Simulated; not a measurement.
# CaReO3: what a guessed cell relaxes into, part 3 of 4

The task: take a trial cell of CaReO3 to zero force and stress.

DFT PBE, scalar-relativistic, plane waves, PAW. The steps go on from the part before.

## 4. Coarse relaxation, continued

The end of the coarse run is made exact in the group found at a tolerance of 0.06 Å and reduced to its primitive cell.

Input file input.yaml:

```yaml
crystal:
  lattice:
    - [3.0401595342, 0.0, 0.0]
    - [0.0, 3.0401595342, 0.0]
    - [0.0, 0.0, 8.2434202297]
  atoms:
    - { symbol: Ca, position: [0.0, 0.0, 0.0] }
    - { symbol: Re, position: [0.0, 0.0, 0.5], spin: 1.16 }
    - { symbol: O, position: [0.5, 0.5, 0.0939576732] }
    - { symbol: O, position: [0.5, 0.5, 0.9060423268] }
    - { symbol: O, position: [0.5, 0.5, 0.5] }
basis:
  ecutwfc: 420
kpoints:
  mp_grid: { grid: [6, 6, 2] }
hamiltonian:
  xc: pbe
scf:
  occupations: { method: gaussian, width: 0.1 }
  lower_state_search: "off"
output:
  forces: true
  stress: true
  eigenvalues: true
  populations: true
magnetization:
  spin_polarized: true
relax:
  adjacent_minimum: "off"
  f_tol: 0.04
  max_steps: 70
  cell: { stress_tol: 0.4 }
```

On the command line:

```
$ dft run input.yaml --threads 1 --pin off --max-ram 2560MiB --backend cpu --events-out ev --progress --plain --runs-dir out
```

The log of the run:

```text
Warning: RAYON_NUM_THREADS=1 ignored (pool sized by the plan → 1); use --threads N
[... 10 set-up lines as earlier in the session ...]
Crystal: 5 atoms, lattice volume = 76.190 Å³
Basis set: ecut = 420 eV, 1475 PW (Γ), exchange–correlation on 48×48×120 points (8 copies of the dense FFT grid, shifted against one another)
Bands: 28, of which v1, the nominal top of the filled ones, is band 22 counted from 1 (21 counted from 0)
[... 1 set-up line as earlier in the session ...]
Space group: P4/mmm (ITA 123), of the structure as read, at distance tolerance 4.2e-5 Å
Magnetic group: BNS 123.339 (UNI 999), of the structure as read, at distance tolerance 4.2e-5 Å
k-points: 20 of 72
[... 7 set-up lines as earlier in the session ...]
Initial density: superposition of atomic densities (chi_scale 0.1, normalization cell, long waves kept (reshape's long-wave potential 0.25 eV rms))
Starting moments: Σ|m| = 1.16 μB on 1 of 5 sites
[... 2 set-up lines as earlier in the session ...]
SCF iter   1: F=—  HF=-14386.473954 eV  |F-HF|=—  |Δ(HF+E_count)|=         —  Δρ=6.95e-2 (↑6.37e-2 ↓6.95e-2)  dr2=1.32e1  dr2_m=2.25e-1  M=0.636 μB ∫|m|=0.700 μB  β_m=0.30  ethr=3.10e-3  ⟨swp⟩=9.1  Hψ=5912  notcnv=0
preconditioner: auto → Kerker (q_TF=auto, 2.480 Å⁻¹)  [metal: Δε(μ)=0.043 eV  Ē_g=9.501 eV  σ=0.100 eV  W_gap=0.24  n_scr=18 (ndim 8)  ℏωp=22.1 eV  f_vac=0.000  D(μ)=2.90/eV (n_scr^D=26)]
spin=Collinear: Kerker preconditioning applied to the charge; magnetization (m = ρ↑ − ρ↓) channel mixes plain (no charge-response kernel on spin).
SCF iter   2: F=—  HF=-14384.333833 eV  |F-HF|=—  |Δ(HF+E_count)|=    2.14e0  Δρ=3.74e-2 (↑3.63e-2 ↓3.74e-2)  dr2=4.08e0  dr2_m=1.14e-1  M=0.688 μB ∫|m|=0.709 μB  β_m=0.30  ethr=3.10e-3  ⟨swp⟩=2.6  Hψ=2238  notcnv=0  defer=69
SCF iter   3: F=—  HF=-14383.642142 eV  |F-HF|=—  |Δ(HF+E_count)|=   6.92e-1  Δρ=2.32e-2 (↑2.32e-2 ↓2.24e-2)  dr2=1.58e0  dr2_m=8.75e-2  M=0.567 μB ∫|m|=0.602 μB  β_m=0.30  ethr=3.10e-3  ⟨swp⟩=2.6  Hψ=2144  notcnv=0  defer=67
SCF iter   4: F=—  HF=-14383.307854 eV  |F-HF|=—  |Δ(HF+E_count)|=   3.34e-1  Δρ=1.27e-2 (↑1.27e-2 ↓1.15e-2)  dr2=7.59e-1  dr2_m=6.52e-2  M=0.463 μB ∫|m|=0.507 μB  β_m=0.30  ethr=3.10e-3  ⟨swp⟩=2.9  Hψ=1831  notcnv=0  defer=69
SCF iter   5: F=—  HF=-14383.245612 eV  |F-HF|=—  |Δ(HF+E_count)|=   6.22e-2  Δρ=1.06e-2 (↑1.06e-2 ↓9.20e-3)  dr2=5.69e-1  dr2_m=4.42e-2  M=0.400 μB ∫|m|=0.441 μB  β_m=0.30  ethr=1.77e-3  ⟨swp⟩=2.2  Hψ=1491  notcnv=0  defer=62
SCF iter   6: F=—  HF=-14383.146806 eV  |F-HF|=—  |Δ(HF+E_count)|=   9.88e-2  Δρ=7.39e-3 (↑7.39e-3 ↓7.07e-3)  dr2=2.56e-1  dr2_m=2.85e-2  M=0.362 μB ∫|m|=0.395 μB  β_m=0.30  ethr=1.32e-3  ⟨swp⟩=2.9  Hψ=1326  notcnv=0  defer=61
SCF iter   7: F=—  HF=-14383.073084 eV  |F-HF|=—  |Δ(HF+E_count)|=   7.37e-2  Δρ=6.45e-3 (↑5.90e-3 ↓6.45e-3)  dr2=9.14e-2  dr2_m=1.91e-2  M=0.328 μB ∫|m|=0.357 μB  β_m=0.30  ethr=5.95e-4  ⟨swp⟩=2.6  Hψ=1583  notcnv=0  defer=57
SCF iter   8: F=—  HF=-14383.056878 eV  |F-HF|=—  |Δ(HF+E_count)|=   1.62e-2  Δρ=5.35e-3 (↑5.11e-3 ↓5.35e-3)  dr2=4.86e-2  dr2_m=1.30e-2  M=0.301 μB ∫|m|=0.326 μB  β_m=0.30  ethr=2.12e-4  ⟨swp⟩=2.5  Hψ=1214  notcnv=0  defer=56
SCF iter   9: F=—  HF=-14383.054861 eV  |F-HF|=—  |Δ(HF+E_count)|=   2.02e-3  Δρ=3.91e-3 (↑3.91e-3 ↓3.31e-3)  dr2=1.37e-2  dr2_m=7.93e-3  M=0.295 μB ∫|m|=0.315 μB  β_m=0.30  ethr=1.13e-4  ⟨swp⟩=2.6  Hψ=1991  notcnv=0  defer=50
Mixer restart at iter 9: flushing history
spin-set hold released at iteration 9 (site moments contracting): the magnetisation degrees of freedom join the quasi-Newton model from the next iteration; the mixer history was flushed
SCF iter  10: F=—  HF=-14383.057210 eV  |F-HF|=—  |Δ(HF+E_count)|=   2.35e-3  Δρ=3.12e-3 (↑3.12e-3 ↓2.61e-3)  dr2=1.16e-2  dr2_m=5.04e-3  M=0.280 μB ∫|m|=0.298 μB  β_m=0.58  ethr=3.18e-5  ⟨swp⟩=1.0  Hψ=1120  notcnv=0  defer=50
SCF iter  11: F=—  HF=-14383.060704 eV  |F-HF|=—  |Δ(HF+E_count)|=   3.49e-3  Δρ=8.91e-4 (↑8.91e-4 ↓6.12e-4)  dr2=6.04e-3  dr2_m=1.24e-4  M=0.232 μB ∫|m|=0.243 μB  β_m=0.74  ethr=2.69e-5  ⟨swp⟩=2.1  Hψ=1386  notcnv=0  defer=50
SCF iter  12: F=—  HF=-14383.060152 eV  |F-HF|=—  |Δ(HF+E_count)|=   5.52e-4  Δρ=6.58e-4 (↑6.07e-4 ↓6.58e-4)  dr2=4.47e-3  dr2_m=4.18e-5  M=0.214 μB ∫|m|=0.223 μB  β_m=0.80  ethr=1.40e-5  ⟨swp⟩=1.5  Hψ=1230  notcnv=0  defer=50
SCF iter  13: F=—  HF=-14383.058990 eV  |F-HF|=—  |Δ(HF+E_count)|=   1.16e-3  Δρ=4.34e-4 (↑2.95e-4 ↓4.34e-4)  dr2=1.14e-3  dr2_m=3.38e-5  M=0.208 μB ∫|m|=0.215 μB  β_m=0.90  ethr=1.04e-5  ⟨swp⟩=1.9  Hψ=1269  notcnv=0  defer=50
SCF iter  14: F=—  HF=-14383.058676 eV  |F-HF|=—  |Δ(HF+E_count)|=   3.14e-4  Δρ=2.95e-4 (↑2.62e-4 ↓2.95e-4)  dr2=2.71e-4  dr2_m=3.82e-5  M=0.212 μB ∫|m|=0.219 μB  β_m=0.95  ethr=2.64e-6  ⟨swp⟩=1.4  Hψ=1393  notcnv=0  defer=47
SCF iter  15: F=—  HF=-14383.058676 eV  |F-HF|=—  |Δ(HF+E_count)|=   3.22e-7  Δρ=1.96e-4 (↑1.66e-4 ↓1.96e-4)  dr2=6.00e-5  dr2_m=1.40e-5  M=0.227 μB ∫|m|=0.235 μB  β_m=0.98  ethr=6.29e-7  ⟨swp⟩=2.1  Hψ=1554  notcnv=0  defer=47
SCF iter  16: F=—  HF=-14383.058591 eV  |F-HF|=—  |Δ(HF+E_count)|=   8.54e-5  Δρ=1.17e-4 (↑1.17e-4 ↓1.09e-4)  dr2=2.01e-5  dr2_m=4.02e-6  M=0.237 μB ∫|m|=0.245 μB  β_m=0.98  ethr=1.39e-7  ⟨swp⟩=2.0  Hψ=1698  notcnv=0  defer=47
SCF iter  17: F=—  HF=-14383.058594 eV  |F-HF|=—  |Δ(HF+E_count)|=   3.30e-6  Δρ=3.61e-5 (↑3.61e-5 ↓2.44e-5)  dr2=2.45e-6  dr2_m=2.04e-7  M=0.243 μB ∫|m|=0.251 μB  β_m=0.99  ethr=4.67e-8  ⟨swp⟩=2.0  Hψ=1787  notcnv=0  defer=47
SCF iter  18: F=—  HF=-14383.058595 eV  |F-HF|=—  |Δ(HF+E_count)|=   5.90e-7  Δρ=1.14e-5 (↑6.73e-6 ↓1.14e-5)  dr2=1.48e-7  dr2_m=2.72e-8  M=0.243 μB ∫|m|=0.251 μB  β_m=1.00  ethr=5.71e-9  ⟨swp⟩=2.0  Hψ=1478  notcnv=0  defer=47
iter 19 did not close the SCF: its close was put off for a magnetic moment that had not settled (scf_convergence_deferred on its scf_iter line)
SCF iter  19: F=-14383.058595 eV  HF=-14383.058595 eV  |F-HF|=1.00e-8  |Δ(HF+E_count)|=   1.36e-7  Δρ=2.25e-6 (↑1.72e-6 ↓2.25e-6)  dr2=9.21e-9  dr2_m=7.72e-10  M=0.243 μB ∫|m|=0.251 μB  β_m=1.00  ethr=2.33e-10  ⟨swp⟩=10.7  Hψ=4896  notcnv=0
iter 20 did not close the SCF: its close was put off for a magnetic moment that had not settled (scf_convergence_deferred on its scf_iter line)
SCF iter  20: F=-14383.058595 eV  HF=-14383.058595 eV  |F-HF|=7.31e-10  |Δ(HF+E_count)|=   1.23e-8  Δρ=7.73e-7 (↑7.04e-7 ↓7.73e-7)  dr2=1.49e-9  dr2_m=1.95e-10  M=0.243 μB ∫|m|=0.251 μB  β_m=1.00  ethr=2.14e-11  ⟨swp⟩=1.6  Hψ=3112  notcnv=0
iter 21 did not close the SCF: its close was put off for a magnetic moment that had not settled (scf_convergence_deferred on its scf_iter line)
SCF iter  21: F=-14383.058595 eV  HF=-14383.058595 eV  |F-HF|=9.09e-11  |Δ(HF+E_count)|=   1.38e-9  Δρ=5.02e-7 (↑5.02e-7 ↓4.21e-7)  dr2=2.93e-10  dr2_m=9.12e-11  M=0.243 μB ∫|m|=0.251 μB  β_m=1.00  ethr=3.47e-12  ⟨swp⟩=1.0  Hψ=2809  notcnv=0
SCF iter  22: F=-14383.058595 eV  HF=-14383.058595 eV  |F-HF|=1.47e-10  |Δ(HF+E_count)|=  2.44e-10  Δρ=3.74e-7 (↑3.02e-7 ↓3.74e-7)  dr2=2.20e-10  dr2_m=2.49e-11  M=0.243 μB ∫|m|=0.251 μB  ethr=1.00e-12  ⟨swp⟩=1.0  Hψ=2944  notcnv=0
SCF 1 converged in 22 iterations: F = -14383.058595 eV  dr2 = 2.20e-10
relax step   1: F+E_penalty+E_count = -14383.05859472 eV  Δ(F+E_penalty+E_count) = +0.000e0 eV  max|allowed force component| = 7.862e-2 eV/Å  Δτ_max = 0.0000 Å  P = -2.429 GPa  Ω = 76.190 Å³  (22 SCF iters, dr2 threshold 1.00e-7 eV, accepted)
Crystal: 5 atoms, lattice volume = 75.237 Å³
Basis set: ecut = 420 eV, 1435 PW (Γ), exchange–correlation on 48×48×120 points (8 copies of the dense FFT grid, shifted against one another)
Initial density: handed on by an earlier stage of this run
Starting moments: Σ|m| = 1.16 μB on 1 of 5 sites; this step starts from the density that it was given
Initial wavefunctions: those handed on with the density
iter 1 solved again at ethr=6.10e-6 eV; its pass at ethr=3.10e-3 eV (dr2=2.62e-3 eV) is discarded
SCF iter   1: F=—  HF=-14383.076459 eV  |F-HF|=—  |Δ(HF+E_count)|=         —  Δρ=1.09e-3 (↑9.36e-4 ↓1.09e-3)  dr2=2.94e-3  dr2_m=8.67e-5  M=0.233 μB ∫|m|=0.242 μB  β_m=0.30  ethr=6.10e-6  ⟨swp⟩=2.1  Hψ=6426  notcnv=0
preconditioner: auto → Kerker (q_TF=auto, 2.485 Å⁻¹)  [metal: Δε(μ)=0.060 eV  Ē_g=12.805 eV  σ=0.100 eV  W_gap=0.30  n_scr=18 (ndim 8)  ℏωp=24.6 eV  f_vac=0.124  D(μ)=1.97/eV (n_scr^D=8)]
spin=Collinear: Kerker preconditioning applied to the charge; magnetization (m = ρ↑ − ρ↓) channel mixes plain (no charge-response kernel on spin).
SCF iter   2: F=—  HF=-14383.076122 eV  |F-HF|=—  |Δ(HF+E_count)|=   3.37e-4  Δρ=7.94e-4 (↑6.85e-4 ↓7.94e-4)  dr2=1.94e-3  dr2_m=6.08e-5  M=0.230 μB ∫|m|=0.239 μB  β_m=0.65  ethr=6.10e-6  ⟨swp⟩=1.0  Hψ=1120  notcnv=0
SCF iter   3: F=—  HF=-14383.075592 eV  |F-HF|=—  |Δ(HF+E_count)|=   5.31e-4  Δρ=2.27e-4 (↑2.27e-4 ↓2.06e-4)  dr2=4.80e-4  dr2_m=1.21e-5  M=0.219 μB ∫|m|=0.227 μB  β_m=0.82  ethr=4.52e-6  ⟨swp⟩=2.1  Hψ=1413  notcnv=0
SCF iter   4: F=—  HF=-14383.075514 eV  |F-HF|=—  |Δ(HF+E_count)|=   7.79e-5  Δρ=1.95e-4 (↑1.95e-4 ↓1.83e-4)  dr2=2.46e-4  dr2_m=2.65e-6  M=0.210 μB ∫|m|=0.218 μB  β_m=0.79  ethr=1.12e-6  ⟨swp⟩=2.6  Hψ=1678  notcnv=0
SCF iter   5: F=—  HF=-14383.075482 eV  |F-HF|=—  |Δ(HF+E_count)|=   3.19e-5  Δρ=1.30e-4 (↑1.13e-4 ↓1.30e-4)  dr2=1.12e-4  dr2_m=1.63e-7  M=0.209 μB ∫|m|=0.216 μB  β_m=0.80  ethr=5.72e-7  ⟨swp⟩=2.0  Hψ=1370  notcnv=0
SCF iter   6: F=—  HF=-14383.075460 eV  |F-HF|=—  |Δ(HF+E_count)|=   2.17e-5  Δρ=5.22e-5 (↑5.22e-5 ↓4.93e-5)  dr2=3.80e-5  dr2_m=2.34e-7  M=0.207 μB ∫|m|=0.214 μB  β_m=0.90  ethr=2.60e-7  ⟨swp⟩=1.9  Hψ=1252  notcnv=0
SCF iter   7: F=—  HF=-14383.075450 eV  |F-HF|=—  |Δ(HF+E_count)|=   9.92e-6  Δρ=5.19e-5 (↑4.28e-5 ↓5.19e-5)  dr2=6.85e-6  dr2_m=6.47e-7  M=0.208 μB ∫|m|=0.215 μB  β_m=0.94  ethr=8.83e-8  ⟨swp⟩=2.2  Hψ=1366  notcnv=0
SCF iter   8: F=—  HF=-14383.075451 eV  |F-HF|=—  |Δ(HF+E_count)|=   6.62e-7  Δρ=3.51e-5 (↑3.08e-5 ↓3.51e-5)  dr2=9.56e-7  dr2_m=4.60e-7  M=0.209 μB ∫|m|=0.217 μB  β_m=0.97  ethr=1.59e-8  ⟨swp⟩=2.0  Hψ=1441  notcnv=0
iter 9 did not close the SCF: its close was put off for a magnetic moment that had not settled (scf_convergence_deferred on its scf_iter line)
SCF iter   9: F=-14383.075452 eV  HF=-14383.075452 eV  |F-HF|=1.04e-7  |Δ(HF+E_count)|=   1.19e-6  Δρ=1.59e-5 (↑1.33e-5 ↓1.59e-5)  dr2=2.92e-7  dr2_m=9.73e-8  M=0.211 μB ∫|m|=0.218 μB  β_m=0.99  ethr=1.16e-9  ⟨swp⟩=5.8  Hψ=4326  notcnv=0
iter 10 did not close the SCF: its close was put off for a magnetic moment that had not settled (scf_convergence_deferred on its scf_iter line)
SCF iter  10: F=-14383.075452 eV  HF=-14383.075452 eV  |F-HF|=1.41e-8  |Δ(HF+E_count)|=   9.58e-8  Δρ=5.06e-6 (↑5.06e-6 ↓4.63e-6)  dr2=5.76e-8  dr2_m=9.44e-9  M=0.212 μB ∫|m|=0.219 μB  β_m=0.99  ethr=6.80e-10  ⟨swp⟩=2.1  Hψ=3849  notcnv=0
SCF iter  11: F=-14383.075452 eV  HF=-14383.075452 eV  |F-HF|=4.67e-9  |Δ(HF+E_count)|=   3.58e-8  Δρ=9.66e-7 (↑9.66e-7 ↓9.66e-7)  dr2=3.63e-9  dr2_m=2.49e-11  M=0.212 μB ∫|m|=0.220 μB  ethr=1.34e-10  ⟨swp⟩=1.7  Hψ=3370  notcnv=0
SCF 2 converged in 11 iterations: F = -14383.075452 eV  dr2 = 3.63e-9
relax step   2: F+E_penalty+E_count = -14383.07545205 eV  Δ(F+E_penalty+E_count) = -1.686e-2 eV  max|allowed force component| = 2.884e-2 eV/Å  Δτ_max = 0.0016 Å  P = -0.113 GPa  Ω = 75.237 Å³  energy of the carried Pulay correction = +3.117e-3 eV  (11 SCF iters, dr2 threshold 5.00e-7 eV, accepted)
Initial wavefunctions: pseudopotential atomic-orbital guess (no wavefunctions were taken with the density)
iter 1 solved again at ethr=2.30e-7 eV; its pass at ethr=3.10e-3 eV (dr2=9.88e-5 eV) is discarded
SCF iter   1: F=—  HF=-14383.072134 eV  |F-HF|=—  |Δ(HF+E_count)|=         —  Δρ=6.21e-5 (↑6.21e-5 ↓6.20e-5)  dr2=1.69e-6  dr2_m=9.70e-11  M=0.212 μB ∫|m|=0.219 μB  β_m=0.30  ethr=2.30e-7  ⟨swp⟩=3.0  Hψ=8331  notcnv=0
preconditioner: auto → Kerker (q_TF=auto, 2.485 Å⁻¹)  [metal: Δε(μ)=0.020 eV  Ē_g=12.782 eV  σ=0.100 eV  W_gap=0.11  n_scr=18 (ndim 8)  ℏωp=24.6 eV  f_vac=0.127  D(μ)=1.97/eV (n_scr^D=8)]
spin=Collinear: Kerker preconditioning applied to the charge; magnetization (m = ρ↑ − ρ↓) channel mixes plain (no charge-response kernel on spin).
SCF iter   2: F=—  HF=-14383.072137 eV  |F-HF|=—  |Δ(HF+E_count)|=   3.08e-6  Δρ=4.25e-5 (↑4.24e-5 ↓4.25e-5)  dr2=6.89e-7  dr2_m=4.35e-10  M=0.212 μB ∫|m|=0.220 μB  β_m=0.53  ethr=3.93e-9  ⟨swp⟩=2.4  Hψ=1591  notcnv=0
SCF iter   3: F=—  HF=-14383.072139 eV  |F-HF|=—  |Δ(HF+E_count)|=   1.25e-6  Δρ=1.21e-5 (↑1.21e-5 ↓1.20e-5)  dr2=8.41e-8  dr2_m=5.09e-11  M=0.212 μB ∫|m|=0.220 μB  β_m=0.58  ethr=1.60e-9  ⟨swp⟩=2.0  Hψ=1714  notcnv=0
SCF iter   4: F=—  HF=-14383.072139 eV  |F-HF|=—  |Δ(HF+E_count)|=   1.03e-7  Δρ=2.45e-6 (↑2.45e-6 ↓2.40e-6)  dr2=1.11e-8  dr2_m=2.90e-10  M=0.212 μB ∫|m|=0.220 μB  β_m=0.56  ethr=1.96e-10  ⟨swp⟩=2.0  Hψ=1708  notcnv=0
iter 5 did not close the SCF: its close was put off for a magnetic moment that had not settled (scf_convergence_deferred on its scf_iter line)
SCF iter   5: F=-14383.072139 eV  HF=-14383.072139 eV  |F-HF|=5.42e-10  |Δ(HF+E_count)|=   2.06e-9  Δρ=6.81e-7 (↑6.81e-7 ↓5.82e-7)  dr2=2.10e-9  dr2_m=7.36e-11  M=0.212 μB ∫|m|=0.220 μB  β_m=0.78  ethr=7.44e-12  ⟨swp⟩=4.7  Hψ=3660  notcnv=0
SCF iter   6: F=-14383.072139 eV  HF=-14383.072139 eV  |F-HF|=0.00e0  |Δ(HF+E_count)|=  4.00e-11  Δρ=2.05e-7 (↑2.04e-7 ↓2.05e-7)  dr2=2.33e-10  dr2_m=1.61e-12  M=0.212 μB ∫|m|=0.220 μB  ethr=4.87e-12  ⟨swp⟩=2.0  Hψ=3558  notcnv=0
SCF 3 converged in 6 iterations: F = -14383.072139 eV  dr2 = 2.33e-10
relax step   3: F+E_penalty+E_count = -14383.07213867 eV  Δ(F+E_penalty+E_count) = +3.313e-3 eV  max|allowed force component| = 2.879e-2 eV/Å  Δτ_max = 0.0000 Å  P = -0.185 GPa  Ω = 75.237 Å³  stress off target by 2.43e-1 GPa  SCF on the basis re-selected at this cell (its energy is not comparable with the rows above)  (6 SCF iters)
basis re-selected at this cell: Δ(F+E_penalty+E_count) = +3.313e-3 eV, ΔP = -0.072 GPa vs the last step (what re-selecting the basis moved, of the pressure what is left beyond the Pulay correction that the steps carried, after the strain that the cell walked since its last selection, with what the two solves' SCF thresholds leave and, on support functions, any second-order correction that the steps lacked; it is no measure of the basis error at this ecutwfc). This SCF's stress stands 2.43e-1 GPa from its target on what of the cell is left free (relax.cell.stress_tol is 4.00e-1 GPa) and its largest allowed force component is 2.88e-2 eV/Å (relax.f_tol is 4.00e-2 eV/Å): within both
SCF converged after 6 iterations
Magnetization: 0.2123 μB (21.6061 up, 21.3939 down)
Absolute magnetization: 0.2202 μB (∫|ρ↑−ρ↓|, with the PAW one-centre terms)
Spin contamination: 0.0048 ħ² per cell (⟨S²⟩ above its minimum at these occupations)
Per-site moments (μB) at R_I (Å): [(0.00011623213269123465, 0.9363172629888199), (0.11226043390032003, 0.8800672728693641), (0.0003250492323429877, 0.6392858897086822), (0.0003250492323430051, 0.6392858897086822), (0.004957683599621084, 0.8800672728693641)]
Free energy (F): -14383.072139 eV
Harris-Foulkes:  -14383.072139 eV  (|F-HF|=0.00e0)
Internal energy: -14383.062294 eV  (E = F + TS)
E sigma→0 (E₀):  -14383.067216 eV
Entropy (-TS):   -0.009845 eV (-1.969 meV/atom)
Fermi energy:    8.302869 eV
--- Per-component energies (eV) ---
  E_band       = -440.793068
  E_kinetic    = 1338.847348
  E_local      = -3650.701534  (includes V_loc(G=0)·N_el)
  E_nonlocal   = 262.359008
  E_hartree    = 1337.272630
  E_xc         = -757.991532
  E_vxc        = -751.897478  (∫ρ·V_xc dr)
  E_paw        = -9991.333529  (= ΣΔE_a)
  E_vpaw       = -313.952147  (= ΣTr[D̂ρ^β])
  E_aug_tail   = 0.007019  (compensation charges beyond the density's cutoff)
  E_ewald      = -2921.521705
  E_smearing   = -0.009845  (= −TS)
  E_closure    = -0.000000  (closes the sum)
  Σ components = -14383.072139   (vs F -14383.072139, Δ=0.00e0)
--- Forces (eV/Å), atoms counted from 1 ---
  atom   1  Ca     0.00000000     0.00000000     0.00000000
  atom   2  Re     0.00000000     0.00000000     0.00000000
  atom   3  O      0.00000000     0.00000000    -0.02879249
  atom   4  O     -0.00000000     0.00000000     0.02879249
  atom   5  O      0.00000000    -0.00000000    -0.00000000
  max |Σ_I F_I| component: 3.47e-18 eV/Å
--- Stress (GPa, compression-positive) ---
       -0.242960       0.000000      -0.000000
        0.000000      -0.242960       0.000000
       -0.000000       0.000000      -0.067878
  P = ⅓ Tr σ = -0.1846 GPa (-1.846 kbar)
--- Band table (eV; the first three rows and the last of 40) ---
  k-point 0 ↑: bands = ["-72.4477", "-34.4837", "-34.4837", "-33.8096", "-29.7349", "-13.0707", "-12.3809", "-11.1229", "-10.5166", "-10.5166", "-6.1376", "2.6330", "2.6744", "2.7155", "2.7155", "3.9044", "5.3515", "5.3515", "6.9328", "7.5968", "7.5968", "8.0331", "8.3947", "8.3947", "9.1328", "10.4160", "11.9666", "13.6460"]
  k-point 1 ↑: bands = ["-72.4477", "-34.4837", "-34.4837", "-33.8096", "-29.7349", "-13.0702", "-12.3818", "-11.1227", "-10.5166", "-10.5166", "-6.1365", "2.2605", "2.7155", "2.7155", "3.1622", "3.9044", "5.3506", "5.3506", "6.6098", "7.6052", "7.6052", "8.0331", "8.3857", "8.3857", "9.0664", "11.7721", "11.9082", "11.9658"]
  k-point 2 ↑: bands = ["-72.4447", "-34.5614", "-34.4745", "-33.8032", "-29.6947", "-12.9953", "-12.8162", "-11.0174", "-10.4664", "-9.9387", "-6.2547", "1.1996", "1.7803", "2.4914", "2.7557", "4.6570", "5.0077", "5.1063", "7.1094", "7.4022", "7.7165", "8.4689", "8.4742", "9.4931", "10.4023", "10.6796", "12.8567", "13.5676"]
  k-point 19 ↓: bands = ["-72.3461", "-34.6585", "-34.6585", "-33.5950", "-29.4458", "-12.6703", "-12.3721", "-11.3760", "-11.3760", "-10.5013", "-6.3186", "1.5554", "1.5554", "3.2019", "3.6951", "4.6929", "4.6929", "5.9484", "5.9484", "6.4665", "6.4665", "8.5509", "9.8380", "10.0666", "12.0389", "13.9148", "14.8939", "16.9334"]
--- Relaxed structure (2 steps of the walk, 2 accepted, 1 SCFs on fresh bases) ---
  F+E_penalty+E_count = -14383.07213867 eV   max|allowed force component| = 2.879e-2 eV/Å   (the final SCF, on the basis selected at the relaxed cell)
  cell:  # Å, volume = 75.2375 Å³
    - [3.0172195711334746, 0.0, 0.0]
    - [0.0, 3.0172195711334746, 0.0]
    - [0.0, 0.0, 8.26457116708706]
  atoms:
    - { symbol: Ca, position: [6.334963421233857e-36, 0.0, 0.0] }
    - { symbol: Re, position: [2.2172371974318495e-35, 0.0, 0.5] }
    - { symbol: O, position: [0.49999999999999994, 0.49999999999999994, 0.09376070117365737] }
    - { symbol: O, position: [0.49999999999999994, 0.49999999999999994, 0.9062392988263425] }
    - { symbol: O, position: [0.49999999999999994, 0.49999999999999994, 0.5] }
--- Löwdin populations: 5 sites ---
  site symbol       q [e]    m [muB]
     0     Ca      8.2633    -0.0002
     1     Re     14.3069     0.2067
     2      O      6.7286     0.0003
     3      O      6.7286     0.0003
     4      O      6.5915     0.0054
  spilling = 0.008865 (of n_electrons = 43.000000)
```

Run time: 20 s. Hardware: 1 thread of Arm Neoverse V2, shared host; peak memory 0.38 GiB.

The steps of the relaxation:

```
step  E - E(step 1) (eV/cell)  largest force component (eV/Å)  pressure (GPa)  volume (Å³)
   1                   0.0000                          0.0786           -2.43        76.19
   2                  -0.0169                          0.0288           -0.11        75.24
   3                  -0.0135                          0.0288           -0.18        75.24
```

Step 1 is the start. Step 3 repeats the geometry before it on a plane-wave basis chosen anew for that cell, so its energy need not be comparable with the rows above.

|  | before | after | change |
| --- | --- | --- | --- |
| a (Å) | 3.040 | 3.017 | -0.8 % |
| b (Å) | 3.040 | 3.017 | -0.8 % |
| c (Å) | 8.243 | 8.265 | +0.3 % |
| volume (Å³/atom) | 15.24 | 15.05 | -1.3 % |
| shortest distance (Å) | 1.549 | 1.550 | 0.0 % |
| space group (0.01 Å) | P4/mmm | P4/mmm | same |

Forces and stress were held to the start's 16 operations: a distortion of lower symmetry was not tested.

By site:

```
atom  moment in the atom's sphere (μB)  Löwdin electrons
 Ca1                              0.00              8.26
 Re2                              0.11             14.31
  O3                              0.00              6.73
  O4                              0.00              6.73
  O5                              0.00              6.59
```

The Löwdin counts miss 0.38 of the 43 electrons, which the atomic orbitals do not span, so they are no charges.

(Part 3 of 4 ends here.)
